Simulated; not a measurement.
**RaBr2 (fluorite): how the settings move a single-point run**

Question: which choices in the input matter for RaBr2 (fluorite)?

Computed with an electronic-structure code (reference: DFT PBEsol, scalar-relativistic, plane waves, PAW, unless a step's input says otherwise).

1 further run of the same task is left out (set aside as unsound or not needed).

### Step 1. The system as given

The structure is cubic, space group Fm-3m (No. 225). The conventional cell has a = 7.774 Å, b = 7.774 Å, c = 7.774 Å, α = 90.00°, β = 90.00°, γ = 90.00°. Around Ra (site symmetry m-3m) lie 8 Br at 3.37 Å. Around Br (site symmetry -43m) lie 4 Ra at 3.37 Å.

Coordinates:

```
CELL_PARAMETERS angstrom
0.00000 3.88718 3.88718
3.88718 0.00000 3.88718
3.88718 3.88718 0.00000
ATOMIC_POSITIONS crystal
Ra 0.00000 0.00000 0.00000
Br 0.25000 0.25000 0.25000
Br 0.75000 0.75000 0.75000
```

### Step 2. Reference

Contents of input.yaml:

```yaml
crystal:
  lattice:
    - [0.0, 3.8871817516, 3.8871817516]
    - [3.8871817516, 0.0, 3.8871817516]
    - [3.8871817516, 3.8871817516, 0.0]
  atoms:
    - { symbol: Ra, position: [0.0, 0.0, 0.0] }
    - { symbol: Br, position: [0.25, 0.25, 0.25] }
    - { symbol: Br, position: [0.75, 0.75, 0.75] }
basis:
  ecutwfc: 600
  ecutrho_ratio: 5
kpoints:
  mp_grid: { grid: [6, 6, 6] }
hamiltonian:
  xc: pbesol
scf:
  occupations: { method: gaussian, width: 0.05 }
output:
  forces: true
  stress: true
  eigenvalues: true
```

Run with:

```
$ dft run input.yaml --threads 4 --pin off --max-ram 4096MiB --backend cpu --events-out ev --progress --plain --runs-dir out
```

Excerpt of the output:

```text
[...]
Basis set: ecut = 600 eV, 3839 PW (Γ), exchange–correlation on 100×100×100 points (8 copies of the dense FFT grid, shifted against one another)
[...]
k-points: 16 of 216
[...]
SCF iter   1: F=—  HF=-20667.111065 eV  |F-HF|=—  |Δ(HF+E_count)|=         —  Δρ=4.16e-2  dr2=5.06e0  ethr=3.10e-3  ⟨swp⟩=9.7  Hψ=2270  notcnv=0
preconditioner: auto → none  [insulator: Δε(μ)=3.220 eV  Ē_g=11.054 eV  σ=0.050 eV  W_gap=1.00  n_scr=14 (ndim 8)  ℏωp=16.1 eV  f_vac=0.052  D(μ)=0.00/eV (n_scr^D=0)  ε∞_Penn≈3.1]
SCF iter   2: F=—  HF=-20664.980334 eV  |F-HF|=—  |Δ(HF+E_count)|=    2.13e0  Δρ=1.27e-2  dr2=2.38e-1  ethr=3.10e-3  ⟨swp⟩=5.3  Hψ=1046  notcnv=0  defer=1
[...]
SCF iter   6: F=—  HF=-20664.919891 eV  |F-HF|=—  |Δ(HF+E_count)|=   1.10e-4  Δρ=1.18e-5  dr2=2.24e-7  ethr=8.96e-8  ⟨swp⟩=2.0  Hψ=532  notcnv=0
SCF iter   7: F=-20664.919892 eV  HF=-20664.919892 eV  |F-HF|=8.62e-10  |Δ(HF+E_count)|=   3.16e-7  Δρ=1.83e-6  dr2=5.80e-9  ethr=2.94e-10  ⟨swp⟩=10.4  Hψ=2372  notcnv=0
[...]
SCF converged after 7 iterations
Free energy (F): -20664.919892 eV
[...]
E sigma→0 (E₀):  -20664.919892 eV
Fermi energy:    5.982348 eV
[...]
  P = ⅓ Tr σ = 0.0089 GPa (0.089 kbar)
[...]
```

Wall time 1.1 s (4 threads of Arm Neoverse V2, shared host); peak memory 0.67 GiB.

### Step 3. Changing settings: xc lda, dispersion d3bj

Changes to input.yaml since step 2:

```diff
@@ -15,3 +15,4 @@
 hamiltonian:
-  xc: pbesol
+  xc: lda
+  dispersion: d3bj
 scf:
@@ -21,2 +22 @@
   stress: true
-  eigenvalues: true
```

Run with:

```
$ dft run input.yaml --threads 4 --pin off --max-ram 4096MiB --backend cpu --events-out ev --progress --plain --runs-dir out
```

What it wrote (excerpt; [...] marks lines left out):

```text
Warning: the engine holds no damping parameters fitted to this dispersion correction and functional, so the run takes those fitted to pbe (hamiltonian.dispersion, under Limitations)
Warning: RAYON_NUM_THREADS=4 ignored (pool sized by the plan → 4); use --threads N
[...]
Pseudopotentials: kind: paw
Pseudopotential: Ra, paw, valence charge 20, recommended cutoff 540 eV (normal), Ra.paw
Pseudopotential: Br, paw, valence charge 7, recommended cutoff 420 eV (normal), Br.paw
Functional definition: SPW92
[...]
Crystal: 3 atoms, lattice volume = 117.472 Å³
Basis set: ecut = 600 eV, 3839 PW (Γ)
Bands: 21, of which v1, the nominal top of the filled ones, is band 17 counted from 1 (16 counted from 0)
Symmetry: 48 space group operations
Space group: Fm-3m (ITA 225), of the structure as read, at distance tolerance 4.9e-5 Å
k-points: 16 of 216
[...]
SCF iter   1: F=—  HF=-20404.738635 eV  |F-HF|=—  |Δ(HF+E_count)|=         —  Δρ=4.09e-2  dr2=5.01e0  ethr=3.10e-3  ⟨swp⟩=9.8  Hψ=2285  notcnv=0
[...]
SCF iter   7: F=-20402.502981 eV  HF=-20402.502981 eV  |F-HF|=1.82e-10  |Δ(HF+E_count)|=   1.23e-9  Δρ=1.09e-6  dr2=7.62e-10  ethr=2.94e-10  ⟨swp⟩=5.6  Hψ=1388  notcnv=0
[...]
SCF converged after 7 iterations
Free energy (F): -20402.502981 eV
[...]
E sigma→0 (E₀):  -20402.502981 eV
Fermi energy:    5.696004 eV
[...]
--- Forces (eV/Å), atoms counted from 1 ---
  atom   1  Ra    -0.00000000     0.00000000     0.00000000
  atom   2  Br     0.00000000    -0.00000000     0.00000000
  atom   3  Br    -0.00000000     0.00000000    -0.00000000
[...]
--- Stress (GPa, compression-positive) ---
       -2.172920      -0.000000       0.000000
       -0.000000      -2.172920       0.000000
        0.000000      -0.000000      -2.172920
  P = ⅓ Tr σ = -2.1729 GPa (-21.729 kbar)
```

Run time: 0.99 s. Hardware: 4 threads of Arm Neoverse V2, shared host; peak memory 0.62 GiB.

Total energies don't compare across a change of functional; the pressure goes from 0.0 to -2.2 GPa and the gap on the mesh goes from 4.28 to 4.04 eV. The dispersion term changed too.

### Step 4. Changing settings: occupations.method tetrahedron, mixing.algorithm broyden, mixing.beta 0.9, spin_polarized true, width left out

Changes to input.yaml since step 2:

```diff
@@ -17,3 +17,4 @@
 scf:
-  occupations: { method: gaussian, width: 0.05 }
+  occupations: { method: tetrahedron }
+  mixing: { algorithm: broyden, beta: 0.9 }
 output:
@@ -21,2 +22,3 @@
   stress: true
-  eigenvalues: true
+magnetization:
+  spin_polarized: true
```

Run with:

```
$ dft run input.yaml --threads 4 --pin off --max-ram 4096MiB --backend cpu --events-out ev --progress --plain --runs-dir out
```

What it wrote (excerpt; [...] marks lines left out):

```text
Warning: output.forces, output.stress, relax.cell or npt_langevin: where a Kohn–Sham band that disperses or a degenerate level is filled in part under the method tetrahedron, the forces or the stress that this run publishes need not agree with its energy (scf.occupations.method in the [...]
Warning: RAYON_NUM_THREADS=4 ignored (pool sized by the plan → 4); use --threads N
[...]
[... 3 set-up lines as earlier in the session ...]
Functional definition: PBEsol
[...]
Crystal: 3 atoms, lattice volume = 117.472 Å³
Basis set: ecut = 600 eV, 3839 PW (Γ), exchange–correlation on 100×100×100 points (8 copies of the dense FFT grid, shifted against one another)
Bands: 21, of which v1, the nominal top of the filled ones, is band 17 counted from 1 (16 counted from 0)
[... 2 set-up lines as earlier in the session ...]
[...]
this state was not tested for a lower state beside it, because cold or Methfessel-Paxton smearing, or corrected tetrahedra, fill the levels in a way that the test cannot read (fill_not_monotonic; see scf.lower_state_search)
SCF converged after 7 iterations
Magnetization: 0.0000 μB (17.0000 up, 17.0000 down)
Absolute magnetization: 0.0000 μB (∫|ρ↑−ρ↓|)
Spin contamination: 0.0000 ħ² per cell (⟨S²⟩ above its minimum at these occupations)
Per-site moments (μB) at R_I (Å): [(0.0, 1.3886392352303176), (0.0, 1.3886392352303176), (0.0, 1.3886392352303176)]
Free energy (F): -20664.919892 eV
[...]
E sigma→0 (E₀):  -20664.919892 eV
Fermi energy:    3.844480 eV
[...]
--- Forces (eV/Å), atoms counted from 1 ---
  atom   1  Ra    -0.00000000    -0.00000000     0.00000000
  atom   2  Br    -0.00000000    -0.00000000     0.00000000
  atom   3  Br     0.00000000    -0.00000000     0.00000000
[...]
--- Stress (GPa, compression-positive) ---
        0.008885      -0.000000       0.000000
        0.000000       0.008885      -0.000000
        0.000000      -0.000000       0.008885
  P = ⅓ Tr σ = 0.0089 GPa (0.089 kbar)
--- Band table (eV; the first three rows and the last of 32) ---
[... band rows left out ...]
[...]
```

It took 1.2 s on 4 threads of Arm Neoverse V2, shared host; peak memory 0.71 GiB.

With the changed smearing, mixing and spin polarisation the energy stays within 0.5 meV/atom: no moment was seeded, so none could form, and both runs end non-magnetic.

### Step 5. A run with other settings

Contents of input.yaml:

```yaml
crystal:
  lattice:
    - [0.0, 3.8871817516, 3.8871817516]
    - [3.8871817516, 0.0, 3.8871817516]
    - [3.8871817516, 3.8871817516, 0.0]
  atoms:
    - { symbol: Ra, position: [0.0, 0.0, 0.0], spin: 0.2 }
    - { symbol: Br, position: [0.25, 0.25, 0.25], spin: 0.2 }
    - { symbol: Br, position: [0.75, 0.75, 0.75], spin: 0.2 }
basis:
  ecutwfc: 600
  ecutrho_ratio: 5
kpoints:
  mp_grid: { grid: [6, 6, 6] }
hamiltonian:
  xc: pbesol
  pseudopotentials: { kind: nc, accuracy: standard }
scf:
  occupations: { method: gaussian, width: 0.05 }
output:
  forces: true
  stress: true
magnetization:
  spin_polarized: true
```

Run with:

```
$ dft run input.yaml --threads 4 --pin off --max-ram 4096MiB --backend cpu --events-out ev --progress --plain --runs-dir out
```

What it wrote:

```text
Error: no pseudopotential record for Ra at <dir> Nothing was run.
  By this build's list the table `kind: nc`, `accuracy: standard` of `hamiltonian.pseudopotentials` has no Ra in this build's library.
Fix: name a record of your own for Ra alone.
  For PBEsol this build's library has no other record for Ra that a `kind: nc` deck can take. What follows is what a deck of another `kind` or functional would find; either is another calculation.
  For PBE (`xc_functional: pbe` under `hamiltonian.pseudopotentials`) it has Ra under
    kind: nc       accuracy: standard
    kind: paw      source: dft, or accuracy: standard or stringent (the limits of `source: dft`: that key's Limitations)
  To change Ra alone, name a record of the deck's `kind` under `hamiltonian.pseudopotentials.paw`, as `Ra: <path>` (`python -m dft.pseudopotential add <file.upf> <file.paw>` makes one from a UPF file).
  `python` is the interpreter of the environment that holds the engine's wheel, or a checkout's `.venv/bin/python`.
```

Run time: 0.03 s. Hardware: 4 threads of Arm Neoverse V2, shared host; peak memory 0.064 GiB.

### Step 6. Diagnosis

The program refused the input before any cycle. Its message: «no pseudopotential record for Ra at <dir> Nothing was run.»

### Step 7. Changed: eigensolver.kind davidson

Changes to input.yaml since step 2:

```diff
@@ -18,2 +18,3 @@
   occupations: { method: gaussian, width: 0.05 }
+  eigensolver: { kind: davidson }
 output:
@@ -21,2 +22 @@
   stress: true
-  eigenvalues: true
```

Run with:

```
$ dft run input.yaml --threads 4 --pin off --max-ram 4096MiB --backend cpu --events-out ev --progress --plain --runs-dir out
```

What it wrote (excerpt; [...] marks lines left out):

```text
Warning: RAYON_NUM_THREADS=4 ignored (pool sized by the plan → 4); use --threads N
[...]
[... 4 set-up lines as earlier in the session ...]
[...]
Crystal: 3 atoms, lattice volume = 117.472 Å³
Basis set: ecut = 600 eV, 3839 PW (Γ), exchange–correlation on 100×100×100 points (8 copies of the dense FFT grid, shifted against one another)
Bands: 21, of which v1, the nominal top of the filled ones, is band 17 counted from 1 (16 counted from 0)
[... 2 set-up lines as earlier in the session ...]
k-points: 16 of 216
[...]
SCF iter   1: F=—  HF=-20666.978593 eV  |F-HF|=—  |Δ(HF+E_count)|=         —  Δρ=4.07e-2  dr2=4.81e0  ethr=1.00e-1  ⟨swp⟩=7.9  Hψ=1058  notcnv=0
[...]
SCF iter   7: F=-20664.919892 eV  HF=-20664.919892 eV  |F-HF|=1.81e-8  |Δ(HF+E_count)|=   1.30e-7  Δρ=5.69e-6  dr2=4.57e-8  ethr=2.86e-9  ⟨swp⟩=4.2  Hψ=922  notcnv=0  defer=3
[...]
SCF converged after 7 iterations
Free energy (F): -20664.919892 eV
[...]
E sigma→0 (E₀):  -20664.919892 eV
Fermi energy:    5.982379 eV
[...]
--- Forces (eV/Å), atoms counted from 1 ---
  atom   1  Ra    -0.00000000     0.00000000    -0.00000000
  atom   2  Br     0.00000000    -0.00000000     0.00000000
  atom   3  Br    -0.00000000    -0.00000000    -0.00000000
[...]
--- Stress (GPa, compression-positive) ---
        0.008914      -0.000000       0.000000
       -0.000000       0.008914       0.000000
        0.000000       0.000000       0.008914
  P = ⅓ Tr σ = 0.0089 GPa (0.089 kbar)
```

It took 1.1 s on 4 threads of Arm Neoverse V2, shared host; peak memory 0.65 GiB.

Energy and cycle count are those of the reference, so the change (solver) left the result and the number of cycles as they were.

### Step 8. Side by side

| run | ending | energy change | pressure (GPa) | gap (eV) | force (eV/Å) | cycles | time |
| --- | --- | --- | --- | --- | --- | --- | --- |
| reference | converged | 0 | 0.0 | 4.28 | 0.00 | 7 | 1.1 s |
| 1: xc lda, dispersion d3bj | converged | not comparable | -2.2 | 4.04 | 0.00 | 7 | 0.99 s |
| 2: occupations.method tetrahedron, mixing.algorithm broyden, mixing.beta 0.9, spin_polarized true, width left out | converged | 0.0 meV/atom (σ→0) | 0.0 | 4.28 | 0.00 | 7 | 1.2 s |
| 3: starting moments, pseudopotentials.kind nc, pseudopotentials.accuracy standard, spin_polarized true | refused | - | - | - | - | - | 0.03 s |
| 4: eigensolver.kind davidson | converged | 0.0 meV/atom | 0.0 | 4.28 | 0.00 | 7 | 1.1 s |

Residual by cycle in the longest SCF loop of each run; runs are numbered as in the table. The quantity is the density residual dr2, in eV.

| cycle | reference | run 1 | run 2 | run 4 |
| --- | --- | --- | --- | --- |
| 1 | 5.06 | 5.01 | 5.06 | 4.81 |
| 2 | 0.238 | 0.247 | 3.99 | 0.224 |
| 3 | 0.0209 | 0.0175 | 0.018 | 0.0222 |
| 4 | 0.00132 | 0.00124 | 0.00117 | 0.00146 |
| 5 | 3.0e-5 | 2.0e-5 | 9.7e-5 | 3.4e-5 |
| 6 | 2.2e-7 | 1.3e-7 | 1.6e-6 | 9.7e-7 |
| 7 | 5.8e-9 | 7.6e-10 | 1.4e-8 | 4.6e-8 |

**Reading.** Of the converged runs whose energies compare with the reference's, none moves it noticeably. The pressure spans -2.2 to 0.0 GPa over the reference and the converged variants. The gap spans 4.04 to 4.28 eV over the reference and the converged variants. The gap of the reference lacks spin-orbit coupling, though the cell holds Ra. 1 of the 4 altered inputs did not end normally.

The gaps are Kohn-Sham values of a semilocal functional, not quasiparticle or optical gaps. Such gaps usually fall short of the measured ones.
